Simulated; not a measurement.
BSb, vertical and adiabatic energies of changing the electron count

With the program, Python API.

Typed at the interpreter:
```pycon
>>> import itertools
>>> import dft
>>> from ase.data import atomic_numbers, covalent_radii
>>> import numpy as np
>>> BASIS = "def2-SVP"
>>> XC = "b3lyp"
>>> CHARGE = 1
>>> GEOMETRY = """
... B     0.00000    0.00000    0.00000
... Sb    0.00000    0.00000    2.18000
... """
>>> molecule = dft.Crystal.molecule()
>>> for line in GEOMETRY.strip().splitlines():
...     symbol, *xyz = line.split()
...     molecule = molecule.atom(symbol, [float(v) for v in xyz])
...
>>> base = (
...     molecule.calculation()
...     .basis(gaussian=BASIS)
...     .functional(XC)
...     .spin("collinear", total=2)
... )
>>> symbols = [site.symbol for site in molecule.cartesian_sites]
>>> start = np.array([site.position_ang for site in molecule.cartesian_sites], dtype=float)
>>> r = base.relax(force_tolerance=0.01, max_steps=100).run(threads=1, backend="cpu").report
>>> end = np.array(r["positions_ang"])
>>> minimum = dft.Crystal.molecule()
>>> for symbol, place in zip(symbols, end):
...     minimum = minimum.atom(symbol, place.tolist())
...
>>> ion = (
...     minimum.calculation()
...     .basis(gaussian=BASIS)
...     .functional(XC)
...     .charge(CHARGE)
...     .spin("collinear", total=1)
... )
>>> vertical = ion.run(threads=1, backend="cpu").report
>>> settled = ion.relax(force_tolerance=0.01, max_steps=80).run(threads=1, backend="cpu").report
>>> print(f"vertical ionisation energy   {vertical['free_energy_ev'] - r['free_energy_ev']:.3f} eV")
vertical ionisation energy   8.595 eV
>>> print(f"adiabatic, no zero point     {settled['free_energy_ev'] - r['free_energy_ev']:.3f} eV")
adiabatic, no zero point     8.470 eV
>>> print(f"relaxation energy of the ion {vertical['free_energy_ev'] - settled['free_energy_ev']:.3f} eV")
relaxation energy of the ion 0.125 eV
>>> ionised = np.array(settled["positions_ang"])
>>> # pairs closer than 1.2 times the sum of covalent radii, before or after
>>> radius = [covalent_radii[atomic_numbers[s]] for s in symbols]
>>> span = lambda where, i, j: np.linalg.norm(where[i] - where[j])
>>> bonded = [(i, j) for i, j in itertools.combinations(range(len(symbols)), 2) if min(span(end, i, j), span(ionised, i, j)) < 1.2 * (radius[i] + radius[j])]
>>> print("pair        before    after (A)")
pair        before    after (A)
>>> for i, j in bonded:
...     print(f"{symbols[i]}{i}-{symbols[j]}{j}".ljust(10), f"{span(end, i, j):8.4f} {span(ionised, i, j):8.4f}")
...
B0-Sb1       2.0732   2.2135
```

Caveats:
- The energies are electronic: no zero-point or thermal terms, and the basis set is short of its limit. The product may relax into another structure. Each relaxation finds its nearest minimum, which needn't be the lowest.
- def2 sets replace the cores of elements past krypton by effective core potentials.
- The run takes the species as open-shell (spin multiplicity 3), which needn't be its ground state.
- The expectation value of S² is noticeably off S(S+1) in at least one run, so that state is spin-contaminated.
- b3lyp holds the VWN-RPA fit, as in Gaussian; the form of ORCA and Turbomole is b3lyp5.
- Only the spin states typed were run; another state of an ion can lie lower, by up to an eV or two.
- The spin state was assumed, and another may lie lower.
- The whole script took 32 s on 1 thread of Arm Neoverse V1 (shared host), peak memory 0.19 GiB.
